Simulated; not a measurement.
# Relaxation of CuPd2Se2, part 2 of 2

Aim: in CuPd2Se2, a structure type of another compound, with these elements put in, relax cell and atoms, then read levels, charges and fields where it ends.

DFT, r2SCAN, with U = 6.25 eV and J = 0.53 eV on Cu d, no spin polarisation, plane waves, PAW. Relaxing cell and atoms. The steps go on from the part before.

### 6 Maps of the fields

Maps in the plane spanned by a and b at height 0.225 along c (axes of the input's cell), one cell: a runs left to right (12 points from zero), b bottom to top (12 points), 90° apart. These are the smooth PAW fields, not the true ones near the nuclei.

Valence density. Ten steps from '0' (0.06 e/Å³) to '9' (35.60 e/Å³), finer at the low end (step k begins (100^(k/10) - 1)/99 of the way up):
```
000000000000
000000000000
000000000000
000111100000
001222210000
001366421000
012599621000
012589621000
001355321000
001122110000
000011000000
000000000000
```

ELF. Ten even steps from '0' (0.07) to '9' (0.79):
```
000000000000
000000000000
001344320000
025788863000
158999996200
279976998300
279821698400
279832798400
269988997300
147999985100
014677752000
001222210000
```

Atoms within 0.2 Å of the plane, in fractions of a and b: Se at (0.39, 0.39).

Along short contacts, where the density is least:

```
contact  length (Å)  minimum at (fraction)  density (e/Å³)   ELF
Pd1–Se3       2.576                   0.50           0.421  0.30
Se3–Se4       2.751                   0.50           0.308  0.32
Pd1–Pd2       2.767                   0.50           0.281  0.17
```

### 7 Results

What follows sums up all 2 parts.

| quantity | value |
| --- | --- |
| moves | 6 |
| energy gained | 295.7 meV/atom |
| largest move | 0.33 Å (Se) |
| space group (0.01 Å), before / after | I4/mmm / I4/mmm |
| cell | a = 3.913 Å, b = 3.913 Å, c = 6.701 Å, α = 73.02°, β = 73.02°, γ = 90.00° |
| volume | 18.69 Å³/atom (+1.0 %) |
| pressure at the end | 0.01 GPa |
| character | metal |
| density of states, mean within 0.25 eV of the Fermi level | 2.8 per eV per cell |
| Bader charges | Pd +0.07, Se -0.30, Cu +0.46 e |

**Reading.** The volume grew by 1.0 %, and the largest move of an atom is 0.33 Å apart from the change of the cell; the energy fell by 295.7 meV per atom. The shape changed more than that tells: the edges moved by +4, +4, -5 %. The run held to 16 symmetry operations, so a lower structure without them is not ruled out. It is a metal; within 0.25 eV of the Fermi level the density of states averages 2.8 per eV per cell, mostly Se p (48 %) and Pd d (43 %). Cu loses most charge (+0.46 e on average) and Se gains most (-0.30 e).

Limits of this run: an odd count of electrons without spin polarisation forces a partly filled band; a Hubbard term without moments, so a magnetic state may lie lower.

The run behind this (5 atoms in its input) took 2.5 min (wall time) on 2 threads of Arm Neoverse V2, with a peak memory of 0.86 GiB. Command: `dft run input.yaml --threads 2 --pin off --max-ram 3584MiB --backend cpu --events-out ev --progress --plain --runs-dir out`. The host was shared with other jobs. The program was a development build.
